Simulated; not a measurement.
# C3H4F4O (2,2,3,3-tetrafluoro-1-propanol): HF/6-31G(d) (spherical functions)

Aim: the vertical singlet–triplet gap of C3H4F4O (2,2,3,3-tetrafluoro-1-propanol) at HF/6-31G* (spherical functions), from 2 runs. 

The results are computed with an electronic-structure code.

57 further runs of the same task are left out: 1 that didn't finish, 56 set aside as unsound or not needed. Runs told in other sessions of the task aren't counted.

### 1 The system as given

C3H4F4O has 12 atoms, charge 0, and is taken as a singlet. SMILES: `OCC(F)(F)C(F)F`. Geometry: relaxed at PBE0-D4/def2-TZVP. This is one conformer, not always the lowest.

Bond lengths: O1–C2 1.401 Å, C2–C3 1.515 Å, C3–F4 1.348 Å, C3–F5 1.362 Å, C3–C6 1.530 Å, C6–F7 1.351 Å, C6–F8 1.345 Å, O1–H9 0.962 Å, C2–H10 1.097 Å, C2–H11 1.090 Å, C6–H12 1.093 Å. Some angles: O1–C2–C3 111.4°, C2–C3–F4 109.5°, C2–C3–F5 109.0°, C2–C3–C6 113.9°, F4–C3–F5 107.7°, F4–C3–C6 109.5°, F5–C3–C6 107.0°, C3–C6–F7 108.8°, C3–C6–F8 109.8°, F7–C6–F8 108.4°.

### 2 The energy at HF/6-31G(d) (spherical functions)

input.yaml

```yaml
crystal:
  periodic: [false, false, false]
  atoms:
    - symbol: O
      position_ang: [0.219400, 1.742740, -0.684260]
    - symbol: C
      position_ang: [0.950080, 0.567630, -0.464620]
    - symbol: C
      position_ang: [0.229850, -0.361420, 0.491610]
    - symbol: F
      position_ang: [0.994010, -1.447260, 0.725190]
    - symbol: F
      position_ang: [0.046940, 0.280610, 1.679320]
    - symbol: C
      position_ang: [-1.151250, -0.804240, 0.004940]
    - symbol: F
      position_ang: [-1.008330, -1.466360, -1.163620]
    - symbol: F
      position_ang: [-1.702680, -1.640700, 0.901800]
    - symbol: H
      position_ang: [0.219230, 2.257150, 0.128140]
    - symbol: H
      position_ang: [1.946670, 0.753620, -0.046450]
    - symbol: H
      position_ang: [1.066080, 0.063840, -1.424720]
    - symbol: H
      position_ang: [-1.810000, 0.054390, -0.147350]
basis:
  gaussian: {orbitals: 6-31G_st_-spherical.json}
magnetization: {spin_polarized: false}
hamiltonian: {xc: hf}
accuracy: high
output: {orbitals: {seedname: orbitals}}
```

The basis set 6-31G* is read from a file made from the Basis Set Exchange's data (not shown).

Launch:

```
$ dft run input.yaml --threads 1 --pin off --max-ram 3480MiB --events-out events.jsonl --progress --plain --runs-dir runs
```

What it wrote:

```text
Warning: RAYON_NUM_THREADS=1 ignored (pool sized by the plan → 1); use --threads N
Functional definition: HF
  name "HF"
  exchange = exact_x
  correlation = 0
2883 factors; integrals over basis functions are off by at most 5.0e-9 eV
mean field evaluation 1: about -16009.4862 eV, gradient 5.1e1 eV
mean field evaluation 2: about -16009.6027 eV, gradient 5.1e1 eV
mean field evaluation 4: about -16014.6911 eV, gradient 4.3e0 eV
mean field evaluation 8: about -16014.7486 eV, gradient 2.4e-1 eV
mean field -16014.74883292 eV, -588.5311644233 hartree, gradient 2.8e-8 eV, S^2 0.000000; 0 other end points of the search recorded, 0 dependent functions left out
reference -16014.74883292 eV, -588.5311644233 hartree; 33, 33 occupied and 87, 87 virtual orbitals, 2883 factors
Total energy: -16014.74883292 eV, -588.5311644233 hartree
```

It took 8.1 s on 1 thread of Arm Neoverse V1, shared host; peak memory 0.48 GiB.

### 3 The triplet at the same level

in.yaml

```yaml
crystal:
  periodic: [false, false, false]
  atoms:
    - {symbol: O, position_ang: [0.219400, 1.742740, -0.684260]}
    - {symbol: C, position_ang: [0.950080, 0.567630, -0.464620]}
    - {symbol: C, position_ang: [0.229850, -0.361420, 0.491610]}
    - {symbol: F, position_ang: [0.994010, -1.447260, 0.725190]}
    - {symbol: F, position_ang: [0.046940, 0.280610, 1.679320]}
    - {symbol: C, position_ang: [-1.151250, -0.804240, 0.004940]}
    - {symbol: F, position_ang: [-1.008330, -1.466360, -1.163620]}
    - {symbol: F, position_ang: [-1.702680, -1.640700, 0.901800]}
    - {symbol: H, position_ang: [0.219230, 2.257150, 0.128140]}
    - {symbol: H, position_ang: [1.946670, 0.753620, -0.046450]}
    - {symbol: H, position_ang: [1.066080, 0.063840, -1.424720]}
    - {symbol: H, position_ang: [-1.810000, 0.054390, -0.147350]}
basis:
  gaussian:
    orbitals: 6-31G_st_-spherical.json
magnetization:
  spin_polarized: true
  initial_magnetization: 2
hamiltonian:
  xc: hf
accuracy: high
output: {orbitals: {seedname: orbitals}}
```

The basis set 6-31G* is read from a file made from the Basis Set Exchange's data (not shown).

Launch:

```
$ dft run in.yaml --threads 1 --pin off --max-ram 3480MiB --events-out events.jsonl --progress --plain --runs-dir runs
```

What it wrote:

```text
Warning: RAYON_NUM_THREADS=1 ignored (pool sized by the plan → 1); use --threads N
[... 4 set-up lines as earlier in the session ...]
2883 factors; integrals over basis functions are off by at most 5.0e-9 eV
mean field evaluation 1: about -15996.7681 eV, gradient 4.0e1 eV
mean field evaluation 2: about -15996.7782 eV, gradient 4.0e1 eV
mean field evaluation 4: about -16004.1401 eV, gradient 5.3e0 eV
mean field evaluation 8: about -16006.5262 eV, gradient 2.9e0 eV
mean field evaluation 16: about -16006.9365 eV, gradient 2.9e-3 eV
mean field evaluation 32: about -15999.6538 eV, gradient 1.9e1 eV
mean field evaluation 64: about -15999.5395 eV, gradient 3.6e1 eV
mean field -16006.93648907 eV, -588.2440660822 hartree, gradient 1.9e-8 eV, S^2 2.008917; 0 other end points of the search recorded, 0 dependent functions left out
reference -16006.93648907 eV, -588.2440660822 hartree; 34, 32 occupied and 86, 88 virtual orbitals, 2883 factors
Total energy: -16006.93648907 eV, -588.2440660822 hartree
```

It took 21 s on 1 thread of Arm Neoverse V1, shared host; peak memory 0.64 GiB.

### 4 Summary of results

Level: HF/6-31G* (spherical functions).

```
                                        quantity          value
                           singlet: total energy  -588.53116 Eh
                            singlet: HOMO energy      -12.90 eV
                            singlet: LUMO energy        5.66 eV
                          singlet: HOMO–LUMO gap       18.57 eV
                           triplet: total energy  -588.24407 Eh
     triplet: HOMO energy (highest over α and β)       -3.63 eV
      triplet: LUMO energy (lowest over α and β)       -0.11 eV
                                   triplet: ⟨S²⟩          2.009
vertical energy of the triplet above the singlet       7.812 eV
```

**Reading.** At this shape the triplet lies 7.81 eV (754 kJ/mol) above the singlet.
